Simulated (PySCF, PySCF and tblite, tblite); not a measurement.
# C6H9F: telling isomers apart by computed NMR, part 4 of 4

PySCF and tblite. Atoms count from 0. Earlier steps stand in the parts before.

## Step 21: Couplings, isomer B, conformer 1: B3LYP/pcJ-1+pcSseg-1

The job: settings as JSON, then the geometry in Å.

```
{"job": {"xc": "B3LYP", "basis": {"default": "pcSseg-1", "H": "pcJ-1", "F": "pcJ-1"}, "nuclei": ["H", "F", "P", "Si", "B"], "kind": "j"}, "charge": 0, "multiplicity": 1}
C      3.073196     0.409292     0.255035
C      1.855927     0.229045    -0.279449
C      0.975407    -0.873170     0.054320
C     -0.245669    -1.086822    -0.460806
F     -0.933920    -2.156596    -0.033250
C     -1.012630    -0.296061    -1.460570
C     -2.324515     0.248964    -0.902163
H      3.698525     1.257858    -0.031167
H      3.480827    -0.287541     0.993758
H      1.496751     0.957784    -1.014303
H      1.327460    -1.604279     0.788762
H     -0.383103     0.520213    -1.840742
H     -1.224189    -0.957214    -2.320009
H     -2.139574     0.947473    -0.071741
H     -2.955982    -0.567325    -0.522571
H     -2.888764     0.782961    -1.680587
```

Output:

```text
coarse grid: 13184 points
cycle   1  E = -333.7190645034  dE =  6.657e-01  |g| = 6.033e-01  |ddm| = 3.209e+00
cycle   2  E = -333.6437731322  dE =  7.529e-02  |g| = 8.598e-01  |ddm| = 1.055e+00
cycle   3  E = -333.7921431241  dE = -1.484e-01  |g| = 1.471e-01  |ddm| = 6.822e-01
cycle   4  E = -333.7975541287  dE = -5.411e-03  |g| = 5.324e-02  |ddm| = 1.834e-01
cycle   5  E = -333.7982175886  dE = -6.635e-04  |g| = 1.772e-02  |ddm| = 5.272e-02
cycle   6  E = -333.7982792679  dE = -6.168e-05  |g| = 4.323e-03  |ddm| = 1.534e-02
cycle   7  E = -333.7982831308  dE = -3.863e-06  |g| = 1.148e-03  |ddm| = 3.936e-03
final grid: 127200 points
cycle   8  E = -333.8569771635  dE = -6.694e-05  |g| = 7.551e-03  |ddm| = 2.395e-02
cycle   9  E = -333.8569670548  dE =  1.011e-05  |g| = 1.064e-02  |ddm| = 1.275e-02
cycle  10  E = -333.8569893239  dE = -2.227e-05  |g| = 1.070e-03  |ddm| = 7.898e-03
cycle  11  E = -333.8569895025  dE = -1.786e-07  |g| = 2.379e-04  |ddm| = 9.176e-04
cycle  12  E = -333.8569895110  dE = -8.466e-09  |g| = 1.032e-04  |ddm| = 2.193e-04
cycle  13  E = -333.8569895136  dE = -2.666e-09  |g| = 2.811e-05  |ddm| = 1.117e-04
cycle  14  E = -333.8569895138  dE = -1.885e-10  |g| = 8.787e-06  |ddm| = 2.793e-05
converged SCF energy = -333.8569895138

Indirect spin-spin couplings (Hz)
  i      j    bonds     total        FC       PSO       DSO        SD
  4 F    7 H    5      0.184    -0.360     1.598    -0.991    -0.064
  4 F    8 H    5     -1.264    -1.976     1.205    -0.556     0.063
  4 F    9 H    4     -0.882     0.558     0.037    -1.230    -0.247
  4 F   10 H    3     19.329    23.967    -3.772     0.163    -1.029
  4 F   11 H    3     39.772    41.648    -0.042    -2.056     0.222
  4 F   12 H    3      2.270     1.350     1.154    -0.122    -0.112
  4 F   14 H    4      0.830     0.908    -1.037     1.012    -0.054
  4 F   15 H    4     -0.212     0.077     1.023    -1.242    -0.070
  7 H    8 H    2      1.555     1.678     3.375    -3.499         -
  7 H    9 H    3     11.650    12.069     0.063    -0.482         -
  7 H   10 H    4     -1.181    -0.825     1.265    -1.621         -
  7 H   12 H    6     -1.583    -1.445     0.614    -0.751         -
  7 H   15 H    7     -0.195    -0.099     0.429    -0.525         -
  8 H    9 H    3     17.549    18.430     2.268    -3.150         -
  8 H   10 H    4     -0.776    -0.938    -1.175     1.337         -
  8 H   11 H    6     -0.170    -0.014     0.615    -0.771         -
  8 H   12 H    6     -1.494    -1.331     0.704    -0.867         -
  8 H   15 H    7     -0.222    -0.090     0.606    -0.738         -
  9 H   10 H    3     12.452    12.956     2.281    -2.785         -
  9 H   12 H    5      0.564     0.595     0.273    -0.305         -
 10 H   12 H    4     -1.947    -1.684     1.351    -1.614         -
 10 H   15 H    5      0.325     0.528     1.152    -1.355         -
 11 H   12 H    2    -15.813   -15.819     1.812    -1.805         -
 11 H   13 H    3      4.403     4.491     0.293    -0.381         -
 11 H   14 H    3     16.660    17.036     2.321    -2.697         -
 11 H   15 H    3      3.858     3.958     0.347    -0.446         -
 12 H   13 H    3     16.371    16.751     2.353    -2.734         -
 12 H   14 H    3      4.198     4.285     0.335    -0.422         -
 12 H   15 H    3      4.680     4.764     0.280    -0.363         -
 13 H   14 H    2    -14.093   -13.968     2.232    -2.358         -
 13 H   15 H    2    -13.928   -13.766     2.399    -2.561         -
 14 H   15 H    2    -14.375   -14.229     2.361    -2.508         -
```

Wall time 36 s (1 thread of Arm Neoverse V1, shared host); peak memory 1.1 GiB.

This run: HOMO -6.22 eV, LUMO -0.87 eV; dipole 1.41 D.

## Step 22: Averages, isomer B: properties at PBE0/pcSseg-1 in chloroform

The job: settings as JSON, then the geometry in Å.

```
{"job": {"study": "conf", "smiles": "C=C/C=C(/F)CC", "search": {"seed": 8529, "n_embed": 90, "ff_keep": 18, "window": 2.5, "nmax": 4, "temps": [250, 298.15, 350], "t_ref": 298.15, "order": 0.0005, "geom": true}, "level": {"nmr": {"xc": "PBE0", "basis": "pcSseg-1", "solvent": "chloroform"}, "sp": {"xc": "PBE0", "basis": "def2-TZVP", "solvent": "chloroform"}, "j": {"xc": "B3LYP", "basis": {"default": "pcSseg-1", "H": "pcJ-1", "F": "pcJ-1"}, "nuclei": ["H", "F", "P", "Si", "B"], "top": 4}}, "kind": "conf"}, "charge": 0, "multiplicity": 1}
C      3.073196     0.409292     0.255035
C      1.855927     0.229045    -0.279449
C      0.975407    -0.873170     0.054320
C     -0.245669    -1.086822    -0.460806
F     -0.933920    -2.156596    -0.033250
C     -1.012630    -0.296061    -1.460570
C     -2.324515     0.248964    -0.902163
H      3.698525     1.257858    -0.031167
H      3.480827    -0.287541     0.993758
H      1.496751     0.957784    -1.014303
H      1.327460    -1.604279     0.788762
H     -0.383103     0.520213    -1.840742
H     -1.224189    -0.957214    -2.320009
H     -2.139574     0.947473    -0.071741
H     -2.955982    -0.567325    -0.522571
H     -2.888764     0.782961    -1.680587
```

Output:

```text
conformer  sym    E(xTB)   E(DFT)   G(298.15 K)  weight  dipole/D
    1     C1      0.000    0.000    0.000   1.0000    1.682

mean shielding (ppm) by class
class atoms           250 K   298.15 K      350 K
  0 C  0             62.043     62.043     62.043
  1 C  1             45.725     45.725     45.725
  2 C  2             70.876     70.876     70.876
  3 C  3              9.108      9.108      9.108
  4 F  4            278.829    278.829    278.829
  5 C  5            159.984    159.984    159.984
  6 C  6            171.899    171.899    171.899
  7 H  7             25.887     25.887     25.887
  8 H  8             25.797     25.797     25.797
  9 H  9             24.697     24.697     24.697
 10 H  10            25.383     25.383     25.383
 11 H  11,12         28.866     28.866     28.866
 12 H  13,14,15      30.094     30.094     30.094
```

Wall time 77 s (1 thread of Arm Neoverse V1, shared host). This counts the runs that the step sums up.

The search (ETKDG and KDG, MMFF94s, GFN2-xTB) embedded 90 structures, kept 4 distinct ones after the force field and 4 after xTB; 1 was carried on (window 2.5 kcal/mol at the search's own energies). Energies: PBE0/def2-TZVP in chloroform with D3(BJ).

Conformer by conformer (298 K):

```tsv
no.	group	mirror pair	ΔE xTB	ΔE DFT	ΔG	weight (%)	μ (D)	C0–C1–C2–C3 (°)	F4–C3–C5–C6 (°)	A, B, C (GHz)
1	C1	yes	0.00	0.00	0.00	100.0	1.68	-180	61	4.79, 1.44, 1.17
```

Energies in kcal/mol. ΔG holds xTB vibrations and rotation, symmetry numbers and mirror pairs.

Shifts against references run at the same level (19F CFCl3 179.6, 13C TMS 185.2, 1H TMS 31.25 ppm of shielding), by class of atoms, at 298 K:

```tsv
atoms	environment	average
C3	fully substituted alkene carbon	176.1
C1	alkene CH	139.4
C0	terminal =CH2 carbon	123.1
C2	alkene CH	114.3
C5	allylic sp3 CH2	25.2
C6	methyl carbon	13.3
H9	hydrogen on an alkene CH	6.55
H10	hydrogen on an alkene CH	5.86
H8	hydrogen on a terminal =CH2 carbon	5.45
H7	hydrogen on a terminal =CH2 carbon	5.36
H11, H12	hydrogen on an allylic sp3 CH2	2.38
H13, H14, H15	hydrogen on a methyl carbon	1.15
F4	vinylic fluorine	-99.2
```

Couplings (Hz, B3LYP/pcJ-1+pcSseg-1; one pair named for each class), from conformers that hold 100 % of the weight:

```tsv
pair	bonds	average
H11–H12	2	-15.8
H13–H14	2	-14.1
H7–H8	2	1.6
F4–H11	3	21.0
F4–H10	3	19.3
H8–H9	3	17.6
H9–H10	3	12.4
H7–H9	3	11.7
H11–H13	3	8.4
H7–H10	4	-1.2
H10–H11	4	-1.0
F4–H9	4	-0.9
H8–H10	4	-0.8
```

Effective distances for nuclear Overhauser effects, ⟨r⁻⁶⟩^(−1/6) over all pairs of two classes (Å): H7···H8 1.87; H9···H11 2.34; H7···H9 2.43; H8···H10 2.53; H11···H13 2.63; H8···H9 3.09; H9···H10 3.14; H7···H10 3.81.

## Step 23: Shieldings, isomer B, conformer 1: PBE0/def2-SVP

Changed since step 21:

```diff
@@ -1,2 +1,2 @@
-{"job": {"xc": "B3LYP", "basis": {"default": "pcSseg-1", "H": "pcJ-1", "F": "pcJ-1"}, "nuclei": ["H", "F", "P", "Si", "B"], "kind": "j"}, "charge": 0, "multiplicity": 1}
+{"job": {"xc": "PBE0", "basis": "def2-SVP", "kind": "nmr", "pop": false}, "charge": 0, "multiplicity": 1}
 C      3.073196     0.409292     0.255035
```

Output:

```text
coarse grid: 13184 points
cycle   1  E = -333.1219287710  dE =  6.778e-01  |g| = 5.397e-01  |ddm| = 4.096e+00
cycle   2  E = -333.0719134420  dE =  5.002e-02  |g| = 7.320e-01  |ddm| = 1.137e+00
cycle   3  E = -333.1827052988  dE = -1.108e-01  |g| = 1.154e-01  |ddm| = 7.148e-01
cycle   4  E = -333.1861376353  dE = -3.432e-03  |g| = 4.107e-02  |ddm| = 1.760e-01
cycle   5  E = -333.1865386070  dE = -4.010e-04  |g| = 1.327e-02  |ddm| = 5.056e-02
cycle   6  E = -333.1865770771  dE = -3.847e-05  |g| = 3.032e-03  |ddm| = 1.486e-02
cycle   7  E = -333.1865791846  dE = -2.107e-06  |g| = 7.794e-04  |ddm| = 3.442e-03
final grid: 127200 points
cycle   8  E = -333.2347582970  dE = -2.491e-05  |g| = 8.044e-03  |ddm| = 2.669e-02
cycle   9  E = -333.2347520624  dE =  6.235e-06  |g| = 9.976e-03  |ddm| = 1.701e-02
cycle  10  E = -333.2347744370  dE = -2.237e-05  |g| = 1.146e-03  |ddm| = 9.789e-03
cycle  11  E = -333.2347746761  dE = -2.391e-07  |g| = 1.644e-04  |ddm| = 1.172e-03
cycle  12  E = -333.2347746801  dE = -3.954e-09  |g| = 9.858e-05  |ddm| = 2.536e-04
cycle  13  E = -333.2347746827  dE = -2.549e-09  |g| = 2.429e-05  |ddm| = 1.281e-04
cycle  14  E = -333.2347746828  dE = -1.435e-10  |g| = 7.506e-06  |ddm| = 3.073e-05
converged SCF energy = -333.2347746828

GIAO shielding tensors (ppm)
atom      isotropic    diamagn.    paramagn.     s11        s22        s33       span
  0 C       78.430     250.899    -172.469    -20.329     86.084    169.534    189.863
  1 C       63.741     255.309    -191.568    -47.505     66.897    171.830    219.335
  2 C       85.827     255.448    -169.621      7.839     97.933    151.708    143.869
  3 C       28.412     254.968    -226.556    -62.181     62.439     84.977    147.158
  4 F      292.083     472.511    -180.427    204.107    282.983    389.158    185.051
  5 C      171.474     250.380     -78.906    160.739    172.427    181.256     20.518
  6 C      181.767     244.543     -62.776    171.748    179.590    193.964     22.216
  7 H       26.347      29.063      -2.716     23.688     25.357     29.996      6.307
  8 H       26.250      31.014      -4.764     23.381     25.276     30.093      6.713
  9 H       25.135      34.431      -9.295     21.990     22.935     30.481      8.490
 10 H       25.796      33.657      -7.860     23.734     23.930     29.725      5.991
 11 H       29.085      33.821      -4.736     24.319     28.732     34.206      9.887
 12 H       29.419      27.564       1.855     25.297     27.740     35.219      9.922
 13 H       30.603      31.445      -0.843     26.605     28.917     36.285      9.680
 14 H       30.046      29.063       0.983     25.349     29.222     35.567     10.218
 15 H       30.437      27.393       3.044     26.310     27.697     37.303     10.993
```

Wall time 12 s (1 thread of Arm Neoverse V1, shared host); peak memory 0.79 GiB.

Key values: HOMO -6.34 eV, LUMO -0.56 eV; dipole 1.37 D.

## Step 24: The ensemble, isomer B: properties at PBE0/def2-SVP

The job: settings as JSON, then the geometry in Å.

```
{"job": {"study": "conf", "smiles": "C=C/C=C(/F)CC", "search": {"seed": 8529, "n_embed": 90, "ff_keep": 18, "window": 2.5, "nmax": 4, "temps": [250, 298.15, 350], "t_ref": 298.15, "order": 0.0005, "geom": true}, "level": {"nmr": {"xc": "PBE0", "basis": "def2-SVP"}, "change": "PBE0/def2-SVP"}, "kind": "conf"}, "charge": 0, "multiplicity": 1}
C      3.073196     0.409292     0.255035
C      1.855927     0.229045    -0.279449
C      0.975407    -0.873170     0.054320
C     -0.245669    -1.086822    -0.460806
F     -0.933920    -2.156596    -0.033250
C     -1.012630    -0.296061    -1.460570
C     -2.324515     0.248964    -0.902163
H      3.698525     1.257858    -0.031167
H      3.480827    -0.287541     0.993758
H      1.496751     0.957784    -1.014303
H      1.327460    -1.604279     0.788762
H     -0.383103     0.520213    -1.840742
H     -1.224189    -0.957214    -2.320009
H     -2.139574     0.947473    -0.071741
H     -2.955982    -0.567325    -0.522571
H     -2.888764     0.782961    -1.680587
```

Output:

```text
conformer  sym    E(xTB)   E(DFT)   G(298.15 K)  weight  dipole/D
    1     C1      0.000    0.000    0.000   1.0000    1.365

mean shielding (ppm) by class
class atoms           250 K   298.15 K      350 K
  0 C  0              78.43      78.43      78.43
  1 C  1             63.741     63.741     63.741
  2 C  2             85.827     85.827     85.827
  3 C  3             28.412     28.412     28.412
  4 F  4            292.083    292.083    292.083
  5 C  5            171.474    171.474    171.474
  6 C  6            181.767    181.767    181.767
  7 H  7             26.347     26.347     26.347
  8 H  8              26.25      26.25      26.25
  9 H  9             25.136     25.136     25.136
 10 H  10            25.796     25.796     25.796
 11 H  11,12         29.252     29.252     29.252
 12 H  13,14,15      30.362     30.362     30.362
```

It took 12 s on 1 thread of Arm Neoverse V1, shared host. This counts the runs that the step sums up.

Against the first level, at 298 K (shifts, ppm; largest changes first):

```tsv
atoms	PBE0/pcSseg-1 in chloroform	PBE0/def2-SVP	change
F4	-99.2	-77.4	+21.8
C3	176.1	165.3	-10.7
C1	139.4	130.0	-9.5
C0	123.1	115.3	-7.8
C2	114.3	107.9	-6.4
C5	25.2	22.2	-2.9
C6	13.3	12.0	-1.3
H7	5.36	4.99	-0.37
H8	5.45	5.09	-0.36
H9	6.55	6.21	-0.34
```

Weights: from PBE0/def2-TZVP in chloroform energies 1: 100 %; from PBE0/def2-SVP energies 1: 100 % (with a dispersion term where the level has one and the same thermal terms, so they don't follow from the SCF energies alone). Times: 77 s and 12 s.

## Step 25: The test of assignment

The job: settings as JSON, then the geometry in Å.

```
{"job": {"study": "set", "relation": "E/Z isomers", "members": [{"smiles": "[CH2:1]=[CH:2]/[CH:3]=[C:4](\\[F:5])[CH2:6][CH3:7]"}, {"smiles": "[CH2:1]=[CH:2]/[CH:3]=[C:4](/[F:5])[CH2:6][CH3:7]"}], "charge": 0, "search": {"seed": 8529, "n_embed": 90, "ff_keep": 18, "window": 2.5, "nmax": 4, "temps": [250, 298.15, 350], "t_ref": 298.15, "order": 0.0005, "geom": true}, "level": {"nmr": {"xc": "PBE0", "basis": "pcSseg-1", "solvent": "chloroform"}, "sp": {"xc": "PBE0", "basis": "def2-TZVP", "solvent": "chloroform"}, "j": {"xc": "B3LYP", "basis": {"default": "6-31G*", "H": "pcJ-1", "F": "pcJ-1"}, "nuclei": ["H", "F", "P", "Si", "B"], "top": 4}}, "dp4": {"C": [2.5, 10], "H": [0.12, 10]}, "second_levels": [{"nmr": {"xc": "PBE0", "basis": "def2-SVP"}, "wide": true, "change": "PBE0/def2-SVP"}], "kind": "set"}, "charge": 0, "multiplicity": 1}
C      3.380450     0.161496     0.227216
C      2.171302    -0.388672     0.043787
C      0.917357     0.272716     0.346669
C     -0.293029    -0.275521     0.158035
F     -0.383307    -1.522470    -0.331061
C     -1.624528     0.327657     0.432078
C     -2.464654    -0.491713     1.407479
H      4.295309    -0.381660    -0.019934
H      3.492547     1.172875     0.630843
H      2.096780    -1.401874    -0.363269
H      0.945369     1.287676     0.751960
H     -1.471491     1.350560     0.806043
H     -2.164372     0.417841    -0.528042
H     -2.612035    -1.514595     1.031275
H     -3.455228    -0.035455     1.549001
H     -1.974517    -0.560678     2.390657
```

Output:

```text
isomer  G rel   conformers  SMILES
A     0.000      3   C=C/C=C(\F)CC
B     1.069      1   C=C/C=C(/F)CC

signals of isomer B at the second level: probabilities [1e-05, 0.99999]
```

The 2 candidates (E/Z isomers), with energies and dipoles from their ensembles above, at 298 K; shieldings at PBE0/pcSseg-1 in chloroform:

```tsv
isomer	SMILES	conformers	ΔE	ΔG	μ rms (D)
A	C=C/C=C(\F)CC	3	0.00	0.00	1.95
B	C=C/C=C(/F)CC	1	0.98	1.07	1.68
```

Energies in kcal/mol.

The signals of isomer B, computed at a second level (PBE0/def2-SVP), stand in for a spectrum. The test takes 6 C values, 7 H values (hydrogens on carbon alone). Each candidate's shieldings are matched to them by assigned atoms (like hydrogens of one group may swap) by a straight-line fit, or by a shift alone where signals are few or close (slope 1; a small slope inflates the errors), and the errors are weighed by Student-t tails (C: width 2.5 ppm, H: width 0.12 ppm).

```tsv
candidate	C slope	C mean error	C largest	H slope	H mean error	H largest	P(C)	P(H)	P(all)
A	1.03	1.5	3.4	1.03	0.12	0.43	4.6	0.0	0.0
B	1.06	0.4	0.9	1.03	0.03	0.06	95.4	100.0	100.0
```

Errors in ppm, probabilities in per cent.

## Step 26: Outcome

The summary covers parts 1 to 4.

```
                                                   quantity                                                 value
                                       conformers, isomer A   3; the first in weight is no. 1 (C1), 58 % at 298 K
                          root-mean-square dipole, isomer A                                                1.95 D
averaged 13C shifts, isomer A (PBE0/pcSseg-1 in chloroform)            173.1, 137.9, 121.5, 112.3, 29.2, 12.1 ppm
 averaged 1H shifts, isomer A (PBE0/pcSseg-1 in chloroform)                6.84, 5.39, 5.38, 5.30, 2.28, 1.14 ppm
averaged 19F shifts, isomer A (PBE0/pcSseg-1 in chloroform)                                             -99.7 ppm
                                       conformers, isomer B  1; the first in weight is no. 1 (C1), 100 % at 298 K
                          root-mean-square dipole, isomer B                                                1.68 D
averaged 13C shifts, isomer B (PBE0/pcSseg-1 in chloroform)            176.1, 139.4, 123.1, 114.3, 25.2, 13.3 ppm
 averaged 1H shifts, isomer B (PBE0/pcSseg-1 in chloroform)                6.55, 5.86, 5.45, 5.36, 2.38, 1.15 ppm
averaged 19F shifts, isomer B (PBE0/pcSseg-1 in chloroform)                                             -99.2 ppm
                                      lowest in free energy                                              isomer A
                               signals of B (PBE0/def2-SVP)                                     best fit B, 100 %
```

**Reading.** At 298 K conformer 1 holds 58 % of the ensemble for isomer A (56 % at 250 K, 59 % at 350 K). It is not the lowest in DFT energy (no. 2 is): its mirror image counts too, which doubles its weight. Among conformers of isomer A over 5 %, C6 differs by 3.4 ppm, while the average moves by 0.2 ppm from 250 to 350 K. Among vicinal couplings, F4–H11 differs most between the conformers listed (18.8 for no. 1, 1.1 for no. 2, 19.6 for no. 3; average 11.4 Hz). The search found one conformer for isomer B in the window, so the averages are its own values. Going from PBE0/pcSseg-1 in chloroform to PBE0/def2-SVP moves F4 of isomer B most, by 21.8 ppm. The test names the right isomer, B, with 100 %. The stand-in spectrum is computed, so it shares geometries and errors with the candidates; a measured one would test harder.
